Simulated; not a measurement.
# GaHg2: one candidate structure

Aim: relax GaHg2 from this start, rutile type (P4_2/mnm, No. 136), and see where it ends.

Program: an electronic-structure code. Level of theory: DFT PBE, scalar-relativistic, plane waves, PAW. These are calculated values, not measurements.

### Step 1. The structure to begin with

Symmetry: P4_2/mnm, No. 136, tetragonal system. Conventional cell: a = 6.069 Å, b = 6.069 Å, c = 3.909 Å, α = 90.00°, β = 90.00°, γ = 90.00°. Ga (site symmetry mmm) has 6 Hg at 2.57 to 2.63 Å as nearest neighbours. Hg (site symmetry m2m) is surrounded by 3 Ga at 2.57 to 2.63 Å.

Structure file:

```
Ga Hg
1.0
     6.06885    0.00000    0.00000
     0.00000    6.06885    0.00000
     0.00000    0.00000    3.90896
Ga Hg
2 4
Cartesian
  0.0000 0.0000 0.0000
  3.0344 3.0344 1.9545
  1.8571 1.8571 0.0000
  1.1774 4.8915 1.9545
  4.2118 4.2118 0.0000
  4.8915 1.1774 1.9545
```

### Step 2. A first look at the start

Contents of input.yaml:

```yaml
crystal:
  lattice:
    - [6.0688543911, 0.0, 0.0]
    - [0.0, 6.0688543911, 0.0]
    - [0.0, 0.0, 3.9089551901]
  atoms:
    - { symbol: Ga, position: [0.0, 0.0, 0.0] }
    - { symbol: Ga, position: [0.5, 0.5, 0.5] }
    - { symbol: Hg, position: [0.306, 0.306, 0.0] }
    - { symbol: Hg, position: [0.194, 0.806, 0.5] }
    - { symbol: Hg, position: [0.694, 0.694, 0.0] }
    - { symbol: Hg, position: [0.806, 0.194, 0.5] }
basis:
  ecutwfc: 420
kpoints:
  mp_grid: { grid: [4, 4, 6] }
hamiltonian:
  xc: pbe
scf:
  occupations: { method: gaussian, width: 0.1 }
  lower_state_search: "off"
output:
  forces: true
  stress: true
  eigenvalues: true
```

On the command line:

```sh
$ dft run input.yaml --threads 1 --pin off --max-ram 2560MiB --backend cpu --events-out ev --progress --plain --runs-dir out
```

Log, shortened:

```text
[...]
SCF converged after 6 iterations
Free energy (F): -62818.321908 eV
[...]
E sigma→0 (E₀):  -62818.312692 eV
Entropy (-TS):   -0.018432 eV (-3.072 meV/atom)
Fermi energy:    12.107674 eV
[...]
--- Forces (eV/Å), atoms counted from 1 ---
  atom   1  Ga     0.00000000    -0.00000000     0.00000000
  atom   2  Ga     0.00000000     0.00000000     0.00000000
  atom   3  Hg    -0.60569556    -0.60569556     0.00000000
  atom   4  Hg     0.60569556    -0.60569556     0.00000000
  atom   5  Hg     0.60569556     0.60569556     0.00000000
  atom   6  Hg    -0.60569556     0.60569556     0.00000000
[...]
--- Stress (GPa, compression-positive) ---
        7.712264       0.000000       0.000000
        0.000000       7.712264       0.000000
        0.000000       0.000000      12.409231
  P = ⅓ Tr σ = 9.2779 GPa (92.779 kbar)
--- Band table (eV; the first three rows and the last of 24) ---
[...]
```

Wall time 9.6 s (1 thread of Arm Neoverse V2, shared host); peak memory 0.47 GiB.

Read-out: pressure 9.3 GPa, largest force 0.86 eV/Å, gap on this mesh none (metal). With stress or forces this large, a rough relaxation on a coarse mesh goes ahead of the careful one.

### Step 3. A loose first relaxation

input.yaml, as its differences from that of step 2:

```diff
@@ -15,3 +15,3 @@
 kpoints:
-  mp_grid: { grid: [4, 4, 6] }
+  mp_grid: { grid: [4, 4, 4] }
 hamiltonian:
@@ -25 +25,6 @@
   eigenvalues: true
+relax:
+  adjacent_minimum: "off"
+  f_tol: 0.04
+  max_steps: 70
+  cell: { stress_tol: 0.4 }
```

On the command line:

```sh
$ dft run input.yaml --threads 1 --pin off --max-ram 2560MiB --backend cpu --events-out ev --progress --plain --runs-dir out
```

Log:

```text
Warning: RAYON_NUM_THREADS=1 ignored (pool sized by the plan → 1); use --threads N
Engine: dft, aarch64-unknown-linux-gnu
Pseudopotentials: kind: paw
Pseudopotential: Ga, paw, valence charge 13, recommended cutoff 420 eV (normal), Ga.paw
Pseudopotential: Hg, paw, valence charge 20, recommended cutoff 420 eV (normal), Hg.paw
Functional definition: PBE
  parameter kappa = 0.804
  parameter beta = 0.06672455060314922
  exchange = pbe_x(kappa = kappa, mu = beta*pi^2/3)
  correlation = pbe_c(beta = beta)
Crystal: 6 atoms, lattice volume = 143.971 Å³
Basis set: ecut = 420 eV, 2817 PW (Γ), exchange–correlation on 90×90×54 points (8 copies of the dense FFT grid, shifted against one another)
Bands: 64, of which v1, the nominal top of the filled ones, is band 53 counted from 1 (52 counted from 0)
Symmetry: 16 space group operations
Space group: P42/mnm (ITA 136), of the structure as read, at distance tolerance 5.2e-5 Å
k-points: 18 of 64
Non-local potential: Ga, projectors of the file, l = 0: 2, l = 1: 2, l = 2: 3, l = 3: 1
Non-local potential: Hg, projectors of the file, l = 0: 3, l = 1: 2, l = 2: 2, l = 3: 1
PAW form: soft (Blöchl's): semilocal exchange-correlation on the pseudo side does not see the compensation charge
PAW one-centre angular grid: Ga, 590 points (default); XC on 64 Gauss nodes
PAW one-centre angular grid: Hg, 590 points (default); XC on 64 Gauss nodes
Initial density: superposition of atomic densities (neutral atoms: chi_scale 0, normalization atom), corrected by the library's trained network
Initial wavefunctions: pseudopotential atomic-orbital guess
Functional: x = pbe(κ = 0.804, μ = 0.2195149727645171), c = pbe(β = 0.06672455060314922)
SCF iter   1: F=—  HF=-62818.537408 eV  |F-HF|=—  |Δ(HF+E_count)|=         —  Δρ=1.76e-3  dr2=5.48e-3  ethr=1.77e-3  ⟨swp⟩=5.5  Hψ=3887  notcnv=0  defer=25
preconditioner: auto → LDOS  [insulator: Δε(μ)=0.153 eV  Ē_g=13.189 eV  σ=0.100 eV  W_gap=0.66  n_scr=38 (ndim 8)  ℏωp=26.6 eV  f_vac=0.071  D(μ)=0.87/eV (n_scr^D=4)  ε∞_Penn≈5.1  β→1.0]
SCF iter   2: F=—  HF=-62818.539917 eV  |F-HF|=—  |Δ(HF+E_count)|=   2.51e-3  Δρ=8.18e-4  dr2=1.58e-3  ethr=5.17e-6  ⟨swp⟩=2.2  Hψ=2124  notcnv=0  defer=31
SCF iter   3: F=—  HF=-62818.539470 eV  |F-HF|=—  |Δ(HF+E_count)|=   4.47e-4  Δρ=3.64e-4  dr2=2.74e-4  ethr=1.49e-6  ⟨swp⟩=2.0  Hψ=1953  notcnv=0  defer=31
SCF iter   4: F=—  HF=-62818.539373 eV  |F-HF|=—  |Δ(HF+E_count)|=   9.72e-5  Δρ=8.37e-5  dr2=1.44e-5  ethr=2.59e-7  ⟨swp⟩=2.0  Hψ=1737  notcnv=0  defer=31
SCF iter   5: F=—  HF=-62818.539364 eV  |F-HF|=—  |Δ(HF+E_count)|=   8.77e-6  Δρ=2.93e-5  dr2=8.96e-7  ethr=1.36e-8  ⟨swp⟩=2.0  Hψ=1813  notcnv=0  defer=31
SCF iter   6: F=-62818.539364 eV  HF=-62818.539364 eV  |F-HF|=2.15e-9  |Δ(HF+E_count)|=   3.92e-7  Δρ=5.39e-6  dr2=2.63e-8  ethr=9.43e-11  ⟨swp⟩=8.1  Hψ=5962  notcnv=0
SCF 1 converged in 6 iterations: F = -62818.539364 eV  dr2 = 2.63e-8
relax step   1: F+E_penalty+E_count = -62818.53936361 eV  Δ(F+E_penalty+E_count) = +0.000e0 eV  max|allowed force component| = 4.491e-1 eV/Å  Δτ_max = 0.0000 Å  P = +9.391 GPa  Ω = 143.971 Å³  (6 SCF iters, dr2 threshold 1.00e-7 eV, accepted)
Crystal: 6 atoms, lattice volume = 163.009 Å³
Basis set: ecut = 420 eV, 3201 PW (Γ), exchange–correlation on 90×90×54 points (8 copies of the dense FFT grid, shifted against one another)
Initial density: handed on by an earlier stage of this run
Initial wavefunctions: those handed on with the density
iter 1 solved again at ethr=1.09e-4 eV; its pass at ethr=3.10e-3 eV (dr2=1.15e-1 eV) is discarded
SCF iter   1: F=—  HF=-62819.271919 eV  |F-HF|=—  |Δ(HF+E_count)|=         —  Δρ=6.62e-3  dr2=1.17e-1  ethr=1.09e-4  ⟨swp⟩=2.1  Hψ=6801  notcnv=0
preconditioner: auto → LDOS  [insulator: Δε(μ)=0.097 eV  Ē_g=12.603 eV  σ=0.100 eV  W_gap=0.50  n_scr=46 (ndim 8)  ℏωp=25.0 eV  f_vac=0.099  D(μ)=2.13/eV (n_scr^D=10)  ε∞_Penn≈4.9  β→1.0]
SCF iter   2: F=—  HF=-62819.256790 eV  |F-HF|=—  |Δ(HF+E_count)|=   1.51e-2  Δρ=6.81e-3  dr2=7.02e-2  ethr=1.09e-4  ⟨swp⟩=2.0  Hψ=2232  notcnv=0
SCF iter   3: F=—  HF=-62819.235762 eV  |F-HF|=—  |Δ(HF+E_count)|=   2.10e-2  Δρ=1.22e-3  dr2=2.96e-3  ethr=6.63e-5  ⟨swp⟩=2.1  Hψ=2209  notcnv=0
SCF iter   4: F=—  HF=-62819.234997 eV  |F-HF|=—  |Δ(HF+E_count)|=   7.65e-4  Δρ=1.77e-4  dr2=5.37e-5  ethr=2.80e-6  ⟨swp⟩=2.0  Hψ=1809  notcnv=0
SCF iter   5: F=—  HF=-62819.235015 eV  |F-HF|=—  |Δ(HF+E_count)|=   1.74e-5  Δρ=8.46e-5  dr2=9.09e-6  ethr=5.07e-8  ⟨swp⟩=2.1  Hψ=1899  notcnv=0
SCF iter   6: F=-62819.235008 eV  HF=-62819.235008 eV  |F-HF|=1.83e-7  |Δ(HF+E_count)|=   6.83e-6  Δρ=1.62e-5  dr2=1.78e-7  ethr=5.66e-10  ⟨swp⟩=8.7  Hψ=6717  notcnv=0
SCF 2 converged in 6 iterations: F = -62819.235008 eV  dr2 = 1.78e-7
relax step   2: F+E_penalty+E_count = -62819.23500790 eV  Δ(F+E_penalty+E_count) = -6.956e-1 eV  max|allowed force component| = 7.396e-2 eV/Å  Δτ_max = 0.0342 Å  P = +2.273 GPa  Ω = 163.009 Å³  energy of the carried Pulay correction = -5.986e-3 eV  (6 SCF iters, dr2 threshold 6.00e-7 eV, accepted)
Crystal: 6 atoms, lattice volume = 170.323 Å³
Basis set: ecut = 420 eV, 3337 PW (Γ), exchange–correlation on 90×90×54 points (8 copies of the dense FFT grid, shifted against one another)
iter 1 solved again at ethr=1.27e-5 eV; its pass at ethr=3.10e-3 eV (dr2=1.35e-2 eV) is discarded
SCF iter   1: F=—  HF=-62819.307272 eV  |F-HF|=—  |Δ(HF+E_count)|=         —  Δρ=2.20e-3  dr2=1.48e-2  ethr=1.27e-5  ⟨swp⟩=2.3  Hψ=5841  notcnv=0
preconditioner: auto → LDOS  [metal: Δε(μ)=0.028 eV  Ē_g=12.384 eV  σ=0.100 eV  W_gap=0.16  n_scr=46 (ndim 8)  ℏωp=24.5 eV  f_vac=0.111  D(μ)=3.22/eV (n_scr^D=18)  β→1.0]
SCF iter   2: F=—  HF=-62819.304153 eV  |F-HF|=—  |Δ(HF+E_count)|=   3.12e-3  Δρ=1.89e-3  dr2=5.18e-3  ethr=1.27e-5  ⟨swp⟩=2.0  Hψ=1638  notcnv=0
SCF iter   3: F=—  HF=-62819.302842 eV  |F-HF|=—  |Δ(HF+E_count)|=   1.31e-3  Δρ=5.44e-4  dr2=6.88e-4  ethr=4.89e-6  ⟨swp⟩=2.0  Hψ=1926  notcnv=0
SCF iter   4: F=—  HF=-62819.302669 eV  |F-HF|=—  |Δ(HF+E_count)|=   1.72e-4  Δρ=1.27e-4  dr2=5.05e-5  ethr=6.49e-7  ⟨swp⟩=2.1  Hψ=1642  notcnv=0
SCF iter   5: F=—  HF=-62819.302646 eV  |F-HF|=—  |Δ(HF+E_count)|=   2.37e-5  Δρ=8.36e-5  dr2=5.65e-6  ethr=4.76e-8  ⟨swp⟩=2.0  Hψ=2010  notcnv=0
SCF iter   6: F=-62819.302639 eV  HF=-62819.302639 eV  |F-HF|=3.76e-7  |Δ(HF+E_count)|=   6.58e-6  Δρ=1.39e-5  dr2=1.58e-7  ethr=5.66e-10  ⟨swp⟩=5.8  Hψ=6075  notcnv=0
SCF 3 converged in 6 iterations: F = -62819.302639 eV  dr2 = 1.58e-7
relax step   3: F+E_penalty+E_count = -62819.30263882 eV  Δ(F+E_penalty+E_count) = -6.763e-2 eV  max|allowed force component| = 3.845e-2 eV/Å  Δτ_max = 0.0052 Å  P = +0.832 GPa  Ω = 170.323 Å³  energy of the carried Pulay correction = -8.094e-3 eV  (6 SCF iters, dr2 threshold 6.00e-7 eV, accepted)
Crystal: 6 atoms, lattice volume = 176.257 Å³
Basis set: ecut = 420 eV, 3385 PW (Γ), exchange–correlation on 90×90×54 points (8 copies of the dense FFT grid, shifted against one another)
iter 1 solved again at ethr=9.76e-6 eV; its pass at ethr=3.10e-3 eV (dr2=1.03e-2 eV) is discarded
SCF iter   1: F=—  HF=-62819.323719 eV  |F-HF|=—  |Δ(HF+E_count)|=         —  Δρ=2.08e-3  dr2=1.06e-2  ethr=9.76e-6  ⟨swp⟩=2.2  Hψ=6392  notcnv=0
preconditioner: auto → LDOS  [metal: Δε(μ)=0.114 eV  Ē_g=12.225 eV  σ=0.100 eV  W_gap=0.48  n_scr=46 (ndim 8)  ℏωp=24.1 eV  f_vac=0.121  D(μ)=3.35/eV (n_scr^D=18)  β→1.0]
SCF iter   2: F=—  HF=-62819.321803 eV  |F-HF|=—  |Δ(HF+E_count)|=   1.92e-3  Δρ=1.56e-3  dr2=3.58e-3  ethr=9.76e-6  ⟨swp⟩=2.2  Hψ=1690  notcnv=0
SCF iter   3: F=—  HF=-62819.320986 eV  |F-HF|=—  |Δ(HF+E_count)|=   8.17e-4  Δρ=5.00e-4  dr2=5.49e-4  ethr=3.38e-6  ⟨swp⟩=2.0  Hψ=1977  notcnv=0
SCF iter   4: F=—  HF=-62819.320846 eV  |F-HF|=—  |Δ(HF+E_count)|=   1.40e-4  Δρ=1.35e-4  dr2=5.11e-5  ethr=5.18e-7  ⟨swp⟩=2.1  Hψ=1870  notcnv=0
SCF iter   5: F=—  HF=-62819.320833 eV  |F-HF|=—  |Δ(HF+E_count)|=   1.30e-5  Δρ=6.19e-5  dr2=3.82e-6  ethr=4.82e-8  ⟨swp⟩=2.0  Hψ=2012  notcnv=0
SCF iter   6: F=-62819.320831 eV  HF=-62819.320831 eV  |F-HF|=2.69e-8  |Δ(HF+E_count)|=   2.11e-6  Δρ=1.09e-5  dr2=2.30e-7  ethr=5.66e-10  ⟨swp⟩=7.3  Hψ=5638  notcnv=0
SCF 4 converged in 6 iterations: F = -62819.320831 eV  dr2 = 2.30e-7
relax step   4: F+E_penalty+E_count = -62819.32083109 eV  Δ(F+E_penalty+E_count) = -1.819e-2 eV  max|allowed force component| = 1.272e-2 eV/Å  Δτ_max = 0.0208 Å  P = +0.132 GPa  Ω = 176.257 Å³  energy of the carried Pulay correction = -9.734e-3 eV  (6 SCF iters, dr2 threshold 6.00e-7 eV, accepted)
Basis set: ecut = 420 eV, 3385 PW (Γ), exchange–correlation on 90×90×60 points (8 copies of the dense FFT grid, shifted against one another)
Initial wavefunctions: pseudopotential atomic-orbital guess (no wavefunctions were taken with the density)
iter 1 solved again at ethr=1.33e-7 eV; its pass at ethr=3.10e-3 eV (dr2=1.41e-4 eV) is discarded
SCF iter   1: F=—  HF=-62819.283555 eV  |F-HF|=—  |Δ(HF+E_count)|=         —  Δρ=1.28e-3  dr2=1.20e-4  ethr=1.33e-7  ⟨swp⟩=3.0  Hψ=6799  notcnv=0
preconditioner: auto → LDOS  [metal: Δε(μ)=0.109 eV  Ē_g=12.217 eV  σ=0.100 eV  W_gap=0.47  n_scr=46 (ndim 8)  ℏωp=24.1 eV  f_vac=0.120  D(μ)=3.42/eV (n_scr^D=18)  β→1.0]
SCF iter   2: F=—  HF=-62819.329975 eV  |F-HF|=—  |Δ(HF+E_count)|=   4.64e-2  Δρ=1.39e-4  dr2=5.92e-5  ethr=1.13e-7  ⟨swp⟩=2.6  Hψ=1855  notcnv=0
SCF iter   3: F=—  HF=-62819.329891 eV  |F-HF|=—  |Δ(HF+E_count)|=   8.41e-5  Δρ=8.09e-5  dr2=7.57e-6  ethr=5.58e-8  ⟨swp⟩=2.0  Hψ=1818  notcnv=0
SCF iter   4: F=—  HF=-62819.329952 eV  |F-HF|=—  |Δ(HF+E_count)|=   6.08e-5  Δρ=3.95e-5  dr2=3.08e-6  ethr=7.14e-9  ⟨swp⟩=2.0  Hψ=1866  notcnv=0
SCF iter   5: F=—  HF=-62819.329971 eV  |F-HF|=—  |Δ(HF+E_count)|=   1.93e-5  Δρ=2.31e-5  dr2=9.49e-7  ethr=2.91e-9  ⟨swp⟩=2.0  Hψ=1822  notcnv=0
SCF iter   6: F=—  HF=-62819.329971 eV  |F-HF|=—  |Δ(HF+E_count)|=   2.23e-7  Δρ=2.35e-6  dr2=1.11e-8  ethr=8.95e-10  ⟨swp⟩=2.1  Hψ=1818  notcnv=0
SCF iter   7: F=-62819.329971 eV  HF=-62819.329971 eV  |F-HF|=4.22e-10  |Δ(HF+E_count)|=   8.07e-9  Δρ=9.23e-7  dr2=2.33e-9  ethr=3.62e-12  ⟨swp⟩=4.3  Hψ=4037  notcnv=0
SCF 5 converged in 7 iterations: F = -62819.329971 eV  dr2 = 2.33e-9
relax step   5: F+E_penalty+E_count = -62819.32997113 eV  Δ(F+E_penalty+E_count) = -9.140e-3 eV  max|allowed force component| = 1.279e-2 eV/Å  Δτ_max = 0.0000 Å  P = +0.192 GPa  Ω = 176.257 Å³  stress off target by 2.14e-1 GPa  SCF on the basis re-selected at this cell (its energy is not comparable with the rows above)  (7 SCF iters)
basis re-selected at this cell: Δ(F+E_penalty+E_count) = -9.140e-3 eV, ΔP = +0.060 GPa vs the last step (what re-selecting the basis moved, of the pressure what is left beyond the Pulay correction that the steps carried, after the strain that the cell walked since its last selection, with what the two solves' SCF thresholds leave and, on support functions, any second-order correction that the steps lacked; it is no measure of the basis error at this ecutwfc). The dense FFT grid was sized anew with the basis: this SCF ran on 45×45×30 points, the steps before it on 45×45×27, so part of this shift can come from that change (see relax.cell in the input reference). This SCF's stress stands 2.14e-1 GPa from its target on what of the cell is left free (relax.cell.stress_tol is 4.00e-1 GPa) and its largest allowed force component is 1.28e-2 eV/Å (relax.f_tol is 4.00e-2 eV/Å): within both
SCF converged after 7 iterations
Free energy (F): -62819.329971 eV
Harris-Foulkes:  -62819.329971 eV  (|F-HF|=4.22e-10)
Internal energy: -62819.312973 eV  (E = F + TS)
E sigma→0 (E₀):  -62819.321472 eV
Entropy (-TS):   -0.016998 eV (-2.833 meV/atom)
Fermi energy:    9.069444 eV
--- Per-component energies (eV) ---
  E_band       = -2102.734332
  E_kinetic    = 2645.568214
  E_local      = -16865.022477  (includes V_loc(G=0)·N_el)
  E_nonlocal   = 1132.057234
  E_hartree    = 7365.933111
  E_xc         = -1019.789367
  E_vxc        = -1164.128126  (∫ρ·V_xc dr)
  E_paw        = -43750.669415  (= ΣΔE_a)
  E_vpaw       = -2583.082101  (= ΣTr[D̂ρ^β])
  E_aug_tail   = 0.003481  (compensation charges beyond the density's cutoff)
  E_ewald      = -12327.393755
  E_smearing   = -0.016998  (= −TS)
  E_closure    = -0.000000  (closes the sum)
  Σ components = -62819.329971   (vs F -62819.329971, Δ=0.00e0)
--- Forces (eV/Å), atoms counted from 1 ---
  atom   1  Ga     0.00000000     0.00000000    -0.00000000
  atom   2  Ga     0.00000000    -0.00000000     0.00000000
  atom   3  Hg    -0.01278714    -0.01278714     0.00000000
  atom   4  Hg     0.01278714    -0.01278714     0.00000000
  atom   5  Hg     0.01278714     0.01278714    -0.00000000
  atom   6  Hg    -0.01278714     0.01278714    -0.00000000
  max |Σ_I F_I| component: 3.47e-18 eV/Å
--- Stress (GPa, compression-positive) ---
        0.181573      -0.000000       0.000000
       -0.000000       0.181573       0.000000
        0.000000       0.000000       0.214286
  P = ⅓ Tr σ = 0.1925 GPa (1.925 kbar)
--- Band table (eV; the first three rows and the last of 18) ---
  k-point 0: bands = ["-105.8426", "-105.8425", "-105.8425", "-105.8425", "-54.3235", "-54.3221", "-54.3215", "-54.3215", "-54.2748", "-54.2742", "-54.2742", "-54.2739", "-54.2484", "-54.2478", "-54.2478", "-54.2471", "-5.8800", "-5.8518", "-5.8518", "-5.8504", "-5.8115", "-5.8087", "-5.8069", "-5.8069", "-5.8006", "-5.7982", "0.0091", "1.4123", "1.7367", "1.9140", "1.9140", "2.1375", "2.1375", "2.2072", "2.2072", "2.2216", "2.2292", "2.2429", "2.2703", "2.2865", "2.3797", "2.3797", "2.4396", "2.5361", "2.5385", "2.5385", "2.6103", "3.1333", "4.9225", "4.9225", "7.6651", "8.9031", "9.1114", "9.1114", "9.8001", "10.0311", "12.7122", "13.6165", "13.9149", "14.6894", "14.6894", "15.4198", "15.4198", "16.4119"]
  k-point 1: bands = ["-105.8426", "-105.8425", "-105.8425", "-105.8425", "-54.3233", "-54.3223", "-54.3215", "-54.3215", "-54.2748", "-54.2744", "-54.2744", "-54.2742", "-54.2482", "-54.2478", "-54.2478", "-54.2473", "-5.8713", "-5.8529", "-5.8529", "-5.8509", "-5.8100", "-5.8100", "-5.8032", "-5.8020", "-5.8005", "-5.7988", "0.3634", "1.2834", "1.7779", "2.0510", "2.0510", "2.1410", "2.1410", "2.1604", "2.1604", "2.1690", "2.2057", "2.2429", "2.3210", "2.3891", "2.4228", "2.4228", "2.4259", "2.4875", "2.4875", "2.5099", "2.5665", "3.9696", "5.2476", "5.2476", "5.9201", "8.5907", "9.5945", "9.5945", "9.6186", "10.0807", "11.3872", "11.4490", "11.4490", "14.3946", "14.6761", "14.6761", "15.0087", "15.5782"]
  k-point 2: bands = ["-105.8425", "-105.8425", "-105.8425", "-105.8425", "-54.3227", "-54.3227", "-54.3214", "-54.3214", "-54.2747", "-54.2747", "-54.2746", "-54.2746", "-54.2478", "-54.2478", "-54.2478", "-54.2478", "-5.8574", "-5.8574", "-5.8538", "-5.8538", "-5.8131", "-5.8131", "-5.7999", "-5.7999", "-5.7947", "-5.7947", "0.9292", "0.9292", "1.9925", "1.9925", "2.0802", "2.0802", "2.0945", "2.0945", "2.2153", "2.2153", "2.2633", "2.2633", "2.3802", "2.3802", "2.4491", "2.4491", "2.4555", "2.4555", "2.5043", "2.5043", "3.5559", "3.5559", "5.8630", "5.8630", "5.9013", "5.9013", "8.8589", "8.8589", "11.3312", "11.3312", "11.5484", "11.5484", "11.5612", "11.5612", "12.6820", "12.6820", "13.5704", "13.5704"]
  k-point 17: bands = ["-105.8425", "-105.8425", "-105.8425", "-105.8425", "-54.3228", "-54.3228", "-54.3214", "-54.3214", "-54.2747", "-54.2747", "-54.2746", "-54.2746", "-54.2478", "-54.2478", "-54.2477", "-54.2477", "-5.8573", "-5.8573", "-5.8539", "-5.8539", "-5.8131", "-5.8131", "-5.7998", "-5.7998", "-5.7947", "-5.7947", "0.8033", "0.8033", "1.9220", "1.9220", "2.0929", "2.0929", "2.1556", "2.1556", "2.1993", "2.1993", "2.2723", "2.2723", "2.4540", "2.4540", "2.4680", "2.4680", "2.5031", "2.5031", "2.6024", "2.6024", "4.3949", "4.3949", "4.8436", "4.8436", "5.6364", "5.6364", "7.7113", "7.7113", "11.7151", "11.7151", "12.2985", "12.2985", "13.3016", "13.3016", "13.9337", "13.9337", "14.3567", "14.3567"]
--- Relaxed structure (4 steps of the walk, 4 accepted, 1 SCFs on fresh bases) ---
  F+E_penalty+E_count = -62819.32997113 eV   max|allowed force component| = 1.279e-2 eV/Å   (the final SCF, on the basis selected at the relaxed cell)
  cell:  # Å, volume = 176.2568 Å³
    - [6.491069207295833, -2.676108640384466e-33, 0.0]
    - [-2.676108640384466e-33, 6.491069207295834, 0.0]
    - [0.0, 0.0, 4.183245073930297]
  atoms:
    - { symbol: Ga, position: [4.7640058682815835e-20, 3.573004401211237e-20, 0.0] }
    - { symbol: Ga, position: [0.49999999999999994, 0.49999999999999994, 0.5] }
    - { symbol: Hg, position: [0.2989852552459231, 0.29898525524592307, 0.0] }
    - { symbol: Hg, position: [0.20101474475407688, 0.7989852552459231, 0.5] }
    - { symbol: Hg, position: [0.7010147447540768, 0.7010147447540768, 0.0] }
    - { symbol: Hg, position: [0.7989852552459231, 0.20101474475407688, 0.5] }
```

Wall time 49 s (1 thread of Arm Neoverse V2, shared host); peak memory 0.49 GiB.

Relaxation path:

```
step  energy from step 1 (eV/cell)  largest force component (eV/Å)  pressure (GPa)  volume (Å³)
   1                        0.0000                          0.4491            9.39       143.97
   2                       -0.6956                          0.0740            2.27       163.01
   3                       -0.7633                          0.0385            0.83       170.32
   4                       -0.7815                          0.0127            0.13       176.26
   5                       -0.7906                          0.0128            0.19       176.26
```

Step 1 is the start. Step 5 repeats the geometry before it on a plane-wave basis chosen anew for that cell, so its energy need not be comparable with the rows above.

|  | before | after | change |
| --- | --- | --- | --- |
| a (Å) | 6.069 | 6.491 | +7.0 % |
| b (Å) | 6.069 | 6.491 | +7.0 % |
| c (Å) | 3.909 | 4.183 | +7.0 % |
| volume (Å³/atom) | 24.00 | 29.38 | +22.4 % |
| shortest distance (Å) | 2.568 | 2.745 | +6.9 % |
| space group (0.01 Å) | P4_2/mnm | P4_2/mnm | same |

Forces and stress were held to the start's 16 operations: a distortion of lower symmetry was not tested.

[end of part 1 of 2]
